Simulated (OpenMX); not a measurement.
# AlCl (Fm-3m) in OpenMX: relaxation of cell and atoms with PBE

Aim: the relaxation of cell and atoms of AlCl with PBE.

All numbers are computed with OpenMX 3.8.5; they aren't measurements. Logs are shortened: lines on timing, memory, paths and dates and some standing lists are left out, and cuts for length are marked.

## 1. The cell of the first run

Symmetry: Fm-3m, No. 225, cubic system. The conventional cell has a = 5.697 Å, b = 5.697 Å, c = 5.697 Å, α = 90.00°, β = 90.00°, γ = 90.00°. Around Al (site symmetry m-3m) lie 6 Cl at 2.85 Å. Around Cl (site symmetry m-3m) lie 6 Al at 2.85 Å.

The cell was built by a generator and needn't be a form met in nature.

## 2. Relaxation of cell and atoms, PBE (as made, not relaxed: species swapped into the ErSb type (Fm-3m, No. 225))

AlCl.dat reads:

```
System.CurrrentDirectory             ./
System.Name                          AlCl
DATA.PATH                            ./DFT_DATA13
level.of.stdout                      1
level.of.fileout                     1
Species.Number                       2
<Definition.of.Atomic.Species
  Al  Al7.0-s2p2d1           Al_PBE13
  Cl  Cl7.0-s2p2d1f1         Cl_PBE13
Definition.of.Atomic.Species>

Atoms.Number                         2
Atoms.SpeciesAndCoordinates.Unit     FRAC
<Atoms.SpeciesAndCoordinates
    1  Al    0.5000000000    0.5000000000    0.5000000000   1.500  1.500
    2  Cl    0.0000000000    0.0000000000    0.0000000000   3.500  3.500
Atoms.SpeciesAndCoordinates>

Atoms.UnitVectors.Unit               Ang
<Atoms.UnitVectors
     0.0000000000    2.8486347600    2.8486347600
     2.8486347600    0.0000000000    2.8486347600
     2.8486347600    2.8486347600    0.0000000000
Atoms.UnitVectors>

scf.XcType                           GGA-PBE
scf.SpinPolarization                 off
scf.ElectronicTemperature            580.226
scf.energycutoff                     300.0
scf.maxIter                          100
scf.EigenvalueSolver                 band
scf.Kgrid                            5 5 5
scf.Mixing.Type                      rmm-diisk
scf.Init.Mixing.Weight               0.05
scf.Min.Mixing.Weight                0.001
scf.Max.Mixing.Weight                0.3
scf.Mixing.History                   25
scf.Mixing.StartPulay                8
scf.criterion                        1.0e-8
MD.Type                              RFC5
MD.maxIter                           30
MD.Opt.criterion                     1.0e-3
MD.Opt.DIIS.History                  4
MD.Opt.StartDIIS                     10
MD.Opt.EveryDIIS                     200
```

Potentials or basis: OpenMX 2013 PBE set, Al7.0-s2p2d1, Cl7.0-s2p2d1f1, grid cutoff 300 Ry.

Launch:

```console
$ openmx AlCl.dat -nt 1 > AlCl.std
```

AlCl.out:

```text
Required cutoff energy (Ryd) for 3D-grids = 270.6205
      Used cutoff energy (Ryd) for 3D-grids = 270.6203, 270.6207, 270.6206
  Num. of grids of a-, b-, and c-axes = 35, 35, 35

  Num.Grid1.    35
  Num.Grid2.    35
  Num.Grid3.    35

  Cell_Volume =    374.888618126302 (Bohr^3)
  GridVol     =      0.008743757857 (Bohr^3)
  Cell vectors (bohr) of the grid cell (gtv)
    gtv_a = -0.005672383542,  0.160728049097,  0.160728055627
    gtv_b =  0.160727918571, -0.005672399073,  0.160727941599
    gtv_c =  0.160727946093,  0.160727962592, -0.005672407003
    |gtv_a| =  0.227374557872
    |gtv_b| =  0.227374385386
    |gtv_c| =  0.227374419879

***********************************************************

***********************************************************
                  SCF history at MD= 1
***********************************************************

   SCF=   1  NormRD=  1.000000000000  Uele= -4.141401384510
   SCF=   2  NormRD=  0.299210387211  Uele= -4.122056904177
   SCF=   3  NormRD=  0.267095010052  Uele= -4.105089064324
   SCF=   4  NormRD=  0.137578765611  Uele= -4.031660541875
   SCF=   5  NormRD=  0.085000422609  Uele= -3.996816602260
   SCF=   6  NormRD=  0.060814006520  Uele= -3.983628254359
   SCF=   7  NormRD=  0.044193183893  Uele= -3.978101736194
   SCF=   8  NormRD=  0.031905910272  Uele= -3.975405023457
   SCF=   9  NormRD=  0.002988123591  Uele= -3.971603723853
   SCF=  10  NormRD=  0.000430982672  Uele= -3.970345430363
   SCF=  11  NormRD=  0.000030655179  Uele= -3.970205013133
   SCF=  12  NormRD=  0.000004646681  Uele= -3.970221230010
   SCF=  13  NormRD=  0.000000980286  Uele= -3.970219311832
   SCF=  14  NormRD=  0.000000327771  Uele= -3.970218974343
   SCF=  15  NormRD=  0.000000025354  Uele= -3.970218818564
   SCF=  16  NormRD=  0.000000000077  Uele= -3.970218805422
   SCF=  17  NormRD=  0.000000000011  Uele= -3.970218805456

***********************************************************
        Total energy (Hartree) at MD = 1
***********************************************************

  Uele.         -3.970218805456

  Ukin.          6.256646307230
  UH0.        -211.958110222030
  UH1.           0.003920574727
  Una.          -8.323923641410
  Unl.           2.787300336287
  Uxc0.         -2.213688927074
  Uxc1.         -2.213688927074
  Ucore.       197.952243117968
  Uhub.          0.000000000000
  Ucs.           0.000000000000
  Uzs.           0.000000000000
  Uzo.           0.000000000000
  Uef.           0.000000000000
  UvdW           0.000000000000
  Utot.        -17.709301381375

  Note:
[... 19 lines left out ...]
  (see also PRB 72, 045121(2005) for the energy contributions)

  Chemical potential (Hartree)      -0.118778459728

***********************************************************
                  SCF history at MD= 2
***********************************************************

   SCF=   1  NormRD=  1.000000000000  Uele= -3.965630508822
   SCF=   2  NormRD=  0.001940558137  Uele= -3.964589508936
   SCF=   3  NormRD=  0.001201110808  Uele= -3.964291302480
   SCF=   4  NormRD=  0.000271387044  Uele= -3.964373179729
   SCF=   5  NormRD=  0.000023634415  Uele= -3.964341014069
   SCF=   6  NormRD=  0.000001523173  Uele= -3.964336848266
   SCF=   7  NormRD=  0.000000106856  Uele= -3.964336545032
   SCF=   8  NormRD=  0.000000001160  Uele= -3.964336569857
   SCF=   9  NormRD=  0.000000000021  Uele= -3.964336569762

***********************************************************
        Total energy (Hartree) at MD = 2
***********************************************************

  Uele.         -3.964336569762

  Ukin.          6.252467732103
  UH0.        -211.550222695436
  UH1.           0.004010124397
  Una.          -8.318011405030
  Unl.           2.786474108310
  Uxc0.         -2.212768277086
  Uxc1.         -2.212768277086
  Ucore.       197.541126656330
  Uhub.          0.000000000000
  Ucs.           0.000000000000
  Uzs.           0.000000000000
  Uzo.           0.000000000000
  Uef.           0.000000000000
  UvdW           0.000000000000
  Utot.        -17.709692033499
[... 363 lines left out ...]
  Uele.         -3.808315264460

  Ukin.          6.153792386117
  UH0.        -163.363866057425
  UH1.           0.007660479877
  Una.          -8.178021139977
  Unl.           2.762675769705
  Uxc0.         -2.189545998219
  Uxc1.         -2.189545998219
  Ucore.       149.281744367118
  Uhub.          0.000000000000
  Ucs.           0.000000000000
  Uzs.           0.000000000000
  Uzo.           0.000000000000
  Uef.           0.000000000000
  UvdW           0.000000000000
  Utot.        -17.715106191024

  Chemical potential (Hartree)      -0.137871801853

***********************************************************
           Eigenvalues (Hartree) of SCF KS-eq.
***********************************************************

   Chemical Potential (Hatree) =  -0.13787180185318
   Number of States            =  10.00000000000008
   Eigenvalues
              Up-spin           Down-spin

   kloop=0
   k1=  -0.40000 k2=  -0.40000 k3=  -0.40000

    1   -0.72894435001078  -0.72894435001078
    2   -0.37347821085793  -0.37347821085793
    3   -0.29487639590545  -0.29487639590545
    4   -0.29487629804525  -0.29487629804525
    5   -0.17200614771231  -0.17200614771231
    6   -0.10764789595730  -0.10764789595730
    7   -0.05512979950312  -0.05512979950312
    8   -0.05512955773466  -0.05512955773466
    9    0.16569543285803   0.16569543285803
   10    0.21612657259476   0.21612657259476
   11    0.21612752810445   0.21612752810445
   [... 22 higher levels ...]

   kloop=1
   k1=  -0.40000 k2=  -0.40000 k3=  -0.20000

    1   -0.72921178088267  -0.72921178088267
    2   -0.35986432331559  -0.35986432331559
    3   -0.30398287415420  -0.30398287415420
    4   -0.30388008345148  -0.30388008345148
    5   -0.20537000581076  -0.20537000581076
    6   -0.08210646840321  -0.08210646840321
    7   -0.02323638475887  -0.02323638475887
    8   -0.02041314913825  -0.02041314913825
    9    0.09084696028471   0.09084696028471
   10    0.21171478998090   0.21171478998090
   11    0.23821889960053   0.23821889960053
   [... 22 higher levels ...]

   [... 60 further k-points ...]

   kloop=62
   k1=   0.00000 k2=  -0.00000 k3=   0.00000

    1   -0.73743442288752  -0.73743442288752
    2   -0.29157218536054  -0.29157218536054
    3   -0.29044932943738  -0.29044932943738
    4   -0.29044918795645  -0.29044918795645
    5   -0.28381469599661  -0.28381469599661
    6    0.03180386676991   0.03180386676991
    7    0.03180401598532   0.03180401598532
    8    0.03324718225150   0.03324718225150
    9    0.08971922095833   0.08971922095833
   10    0.08971933445395   0.08971933445395
   11    0.11314615658193   0.11314615658193
   [... 22 higher levels ...]

***********************************************************
                History of cell optimization
***********************************************************

  MD_iter   SD_scaling     |Maximum grad|     Maximum step        Utot
                           (Hartree/Bohr)        (Ang)         (Hartree)

    1       1.25981730       0.00597990       0.00398660     -17.70930138
    2       1.25981730       0.00576486       0.00384324     -17.70969203
    3       1.25981730       0.00554991       0.00369994     -17.71005292
    4       1.25981730       0.00534592       0.00356395     -17.71038701
    5       3.14954326       0.00515271       0.00858785     -17.71069603
    6       3.14954326       0.00469973       0.00783289     -17.71139249
    7       3.14954326       0.00430844       0.00718074     -17.71196767
    8       3.14954326       0.00394307       0.00657178     -17.71244938
    9       7.87385815       0.00360512       0.01502134     -17.71285071
   10       7.87385815       0.00285461       0.00635587     -17.71363079
   11       7.87385815       0.00259466       0.06323699     -17.71388161
   12       7.87385815       0.00018015       0.00000000     -17.71510619

***********************************************************
                   Mulliken populations
***********************************************************

  Total spin moment (muB)   0.000000000

                    Up spin      Down spin     Sum           Diff
      1   Al      1.299639034  1.299639034   2.599278068   0.000000000
      2   Cl      3.700360966  3.700360966   7.400721932   0.000000000

 Sum of MulP: up   =     5.00000 down          =     5.00000
              total=    10.00000 ideal(neutral)=    10.00000

  Decomposed Mulliken populations

    1   Al          Up spin      Down spin     Sum           Diff
            multiple
  s           0    0.940391512  0.940391512   1.880783023   0.000000000
   sum over m      0.940391512  0.940391512   1.880783023   0.000000000
  s           1    0.003745515  0.003745515   0.007491031   0.000000000
   sum over m      0.003745515  0.003745515   0.007491031   0.000000000
   sum over m+mul  0.944137027  0.944137027   1.888274054   0.000000000
  px          0    0.102307786  0.102307786   0.204615573   0.000000000
  py          0    0.102307562  0.102307562   0.204615125   0.000000000
  pz          0    0.102307514  0.102307514   0.204615028   0.000000000
   sum over m      0.306922863  0.306922863   0.613845726   0.000000000
  px          1   -0.004949195 -0.004949195  -0.009898389   0.000000000
  py          1   -0.004949167 -0.004949167  -0.009898335   0.000000000
  pz          1   -0.004949164 -0.004949164  -0.009898328   0.000000000
   sum over m     -0.014847526 -0.014847526  -0.029695053   0.000000000
   sum over m+mul  0.292075337  0.292075337   0.584150673   0.000000000
  d3z^2-r^2   0    0.022421372  0.022421372   0.044842744   0.000000000
  dx^2-y^2    0    0.022421397  0.022421397   0.044842793   0.000000000
  dxy         0    0.006194634  0.006194634   0.012389269   0.000000000
  dxz         0    0.006194639  0.006194639   0.012389278   0.000000000
  dyz         0    0.006194629  0.006194629   0.012389257   0.000000000
   sum over m      0.063426670  0.063426670   0.126853341   0.000000000
   sum over m+mul  0.063426670  0.063426670   0.126853341   0.000000000

    2   Cl          Up spin      Down spin     Sum           Diff
            multiple
  s           0    0.982311708  0.982311708   1.964623415   0.000000000
   sum over m      0.982311708  0.982311708   1.964623415   0.000000000
  s           1   -0.003131592 -0.003131592  -0.006263183   0.000000000
   sum over m     -0.003131592 -0.003131592  -0.006263183   0.000000000
   sum over m+mul  0.979180116  0.979180116   1.958360232   0.000000000
  px          0    0.892167825  0.892167825   1.784335650   0.000000000
  py          0    0.892168032  0.892168032   1.784336063   0.000000000
  pz          0    0.892168078  0.892168078   1.784336157   0.000000000
   sum over m      2.676503935  2.676503935   5.353007870   0.000000000
  px          1    0.004180914  0.004180914   0.008361827   0.000000000
  py          1    0.004180911  0.004180911   0.008361823   0.000000000
  pz          1    0.004180913  0.004180913   0.008361827   0.000000000
   sum over m      0.012542738  0.012542738   0.025085477   0.000000000
   sum over m+mul  2.689046673  2.689046673   5.378093346   0.000000000
  d3z^2-r^2   0    0.013495385  0.013495385   0.026990771   0.000000000
  dx^2-y^2    0    0.013495452  0.013495452   0.026990904   0.000000000
  dxy         0    0.001322937  0.001322937   0.002645874   0.000000000
  dxz         0    0.001322939  0.001322939   0.002645879   0.000000000
  dyz         0    0.001322935  0.001322935   0.002645870   0.000000000
   sum over m      0.030959649  0.030959649   0.061919298   0.000000000
   sum over m+mul  0.030959649  0.030959649   0.061919298   0.000000000
  f5z^2-3r^2  0    0.000335814  0.000335814   0.000671628   0.000000000
  f5xz^2-xr^2 0    0.000158100  0.000158100   0.000316199   0.000000000
  f5yz^2-yr^2 0    0.000158099  0.000158099   0.000316199   0.000000000
  fzx^2-zy^2  0    0.000051471  0.000051471   0.000102942   0.000000000
  fxyz        0    0.000012673  0.000012673   0.000025346   0.000000000
  fx^3-3*xy^2 0    0.000229186  0.000229186   0.000458371   0.000000000
  f3yx^2-y^3  0    0.000229185  0.000229185   0.000458370   0.000000000
   sum over m      0.001174528  0.001174528   0.002349056   0.000000000
   sum over m+mul  0.001174528  0.001174528   0.002349056   0.000000000

***********************************************************
    Cell vectors (Ang.) and derivatives of total energy
             with respect to them (Hartree/Bohr)
***********************************************************

 a1 =  -0.10506    2.97688    2.97688   dE/da1 =   0.00013   -0.00018   -0.00018
 a2 =   2.97687   -0.10506    2.97687   dE/da2 =  -0.00018    0.00013   -0.00018
 a3 =   2.97688    2.97688   -0.10506   dE/da3 =  -0.00018   -0.00018    0.00013

***********************************************************
       xyz-coordinates (Ang) and forces (Hartree/Bohr)
***********************************************************

<coordinates.forces
  2
    1    Al     2.92435   2.92435   2.92435  -0.000000000598  0.000000000174 -0.000000000399
    2    Cl    -0.00000  -0.00000   0.00000  -0.000000000315  0.000000000373 -0.000000000727
coordinates.forces>

***********************************************************
       Fractional coordinates of the final structure
***********************************************************

     1     Al     0.50000000117659   0.50000000121507   0.49999999549028
     2     Cl     0.00000000677801   0.99999999912546   0.99999999251481
```

It took 6.1 min on 1 thread of Arm Neoverse V1, shared host; peak memory 0.58 GiB.

Results:

| Quantity | Value |
| --- | --- |
| Free energy | -482.0526 eV |
| Relaxed volume | 27.78 Å³/atom |
| Relaxed cell | a = 4.211 Å, b = 4.211 Å, c = 4.211 Å, α = 62.33°, β = 62.33°, γ = 62.33° |
| Space group after relaxing (to 0.05 Å) | R-3m (No. 166) |
| Energy gained by relaxing | 79.0 meV/atom |
| Ionic steps | 12 |
| Pressure after relaxing | 0.2 GPa |
| Band gap on the k mesh | 1.68 eV, indirect (least direct gap 1.75 eV) |
| Mulliken charges | Al +0.40; Cl -0.40 e |

The path:
```tsv
step	energy change (eV)	largest force (eV/Å)	pressure (GPa)	volume (Å³)
1	0.0000	0.0000	5.99	46.23
2	-0.0106	0.0000	5.74	46.52
3	-0.0205	0.0000	5.49	46.80
4	-0.0295	0.0000	5.25	47.07
5	-0.0380	0.0000	5.04	47.33
6	-0.0569	0.0000	4.54	47.96
7	-0.0726	0.0000	4.10	48.54
8	-0.0857	0.0000	3.72	49.07
9	-0.0966	0.0000	3.37	49.55
10	-0.1178	0.0000	2.62	50.67
11	-0.1246	0.0000	2.37	51.11
12	-0.1580	0.0000	0.16	55.55
```

Final structure:
```cif
data_structure
_symmetry_space_group_name_H-M 'P 1'
_symmetry_Int_Tables_number 1
_cell_length_a 4.2113
_cell_length_b 4.2112
_cell_length_c 4.2113
_cell_angle_alpha 62.327
_cell_angle_beta 62.327
_cell_angle_gamma 62.327
_cell_volume 55.55
loop_
_atom_site_label
_atom_site_type_symbol
_atom_site_fract_x
_atom_site_fract_y
_atom_site_fract_z
_atom_site_occupancy
Al1 Al 0.50000 0.50000 0.50000 1
Cl1 Cl 0.00000 0.00000 0.00000 1
```

Levels at points of the mesh, in eV from the valence-band top:
```tsv
k point	band 3	band 4	band 5	band 6	band 7	band 8
(0.00, 0.00, 0.00)	-3.29	-3.29	-3.11	5.48	5.48	5.52
```

Caveat: the volume moved by over 15 % at a fixed basis, so the end points are rough; Mulliken charges move with the basis; volumes in these bases differ from converged ones by about 1 %, for some elements by several; an odd mesh through Γ misses points on the zone boundary, where band edges often lie; the basis of atomic orbitals isn't converged, which shifts pressures, moduli and gaps.
